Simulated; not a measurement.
# Al4Cu2F: the cost of one run

Computed with an electronic-structure code (DFT PBE, scalar-relativistic, plane waves, PAW, unless a step's input says otherwise).

4 further runs of the same task are left out: 1 that didn't finish, 3 set aside as unsound or not needed.

## 1. The structure to begin with

It takes space group I4/mmm (No. 139, tetragonal). Conventional cell: a = 4.061 Å, b = 4.061 Å, c = 5.702 Å, α = 90.00°, β = 90.00°, γ = 90.00°. Around Al (site symmetry -4m2) lie 4 Cu at 2.48 Å and 6 Al at 2.85 to 2.87 Å. Cu (site symmetry 4/mmm) is surrounded by 8 Al at 2.48 Å.

Structure file:

```
Al Cu
1.0
    -2.03034    2.03034    2.85109
     2.03034   -2.03034    2.85109
     2.03034    2.03034   -2.85109
Al Cu
2 1
Direct
  0.75000 0.25000 0.50000
  0.25000 0.75000 0.50000
  0.50000 0.50000 0.00000
```

The structure comes from the Materials Project (structure only).

## 6. Setting up the map

Atoms count from 1 in the order of the input.

F is moved over the surface cell; relaxed at each place: the height of the adsorbate's atoms and the top layer of the substrate; the origin of the map has the adsorbate above Al6.

- position of F7 along the first surface vector, from above Al6: 6 values from 0.000 to 0.833, periodic
- position of F7 along the second surface vector, from above Al6: 6 values from 0.000 to 0.833, periodic

Relaxed at each point: the height of the adsorbate's atoms and the top layer of the substrate. Points are written as (first, second).

The two vectors of the plane (Å): (4.089, 0.000, 0.000); (2.044, 3.541, 0.000).

(The set-up runs are not shown.)

## 7. The run at (0/6, 0/6) of the map's two axes

input.yaml reads:

```yaml
crystal:
  lattice:
    - [4.0889418894, 0.0, 0.0]
    - [2.0442840435, 3.5412354518, 0.0]
    - [0.0, 0.0, 20.3610077202]
  atoms:
    - { symbol: Al, position: [0.6667174559, 0.6667174559, 0.1964539307] }
    - { symbol: Cu, position: [6.09471e-05, 6.09471e-05, 0.2374472104] }
    - { symbol: Al, position: [0.3334044383, 0.3334044383, 0.2784404899] }
    - { symbol: Al, position: [5.42515e-05, 5.42515e-05, 0.3605162403] }
    - { symbol: Cu, position: [0.3333908757, 0.3333908757, 0.4027831347] }
    - { symbol: Al, position: [0.6667259423, 0.6667259423, 0.4351949492] }
    - { symbol: F, position: [0.6667259423, 0.6667259423, 0.5226169484] }
basis:
  ecutwfc: 420
kpoints:
  mp_grid: { grid: [9, 9, 1] }
hamiltonian:
  xc: pbe
  pseudopotentials: { kind: paw, paw: { folder: soft_1 } }
scf:
  occupations: { method: gaussian, width: 0.1 }
output:
  forces: true
  eigenvalues: true
relax:
  adjacent_minimum: "off"
  f_tol: 0.025
  max_steps: 30
  constraints: [{ sites: [0, 1, 2, 3] }, { sites: [6], fix: xy }]
efield:
  axis: 3
  dipole_correction: true
  ramp_width: 0.04
```

The run is started by

```console
> dft run input.yaml --threads 1 --pin off --max-ram 3072MiB --backend cpu --events-out ev --progress --plain --runs-dir out
```

Q: Estimate wall time and peak memory on 1 thread of Arm Neoverse V1, shared host.

About 2.6 min, with a peak of 0.56 GiB.
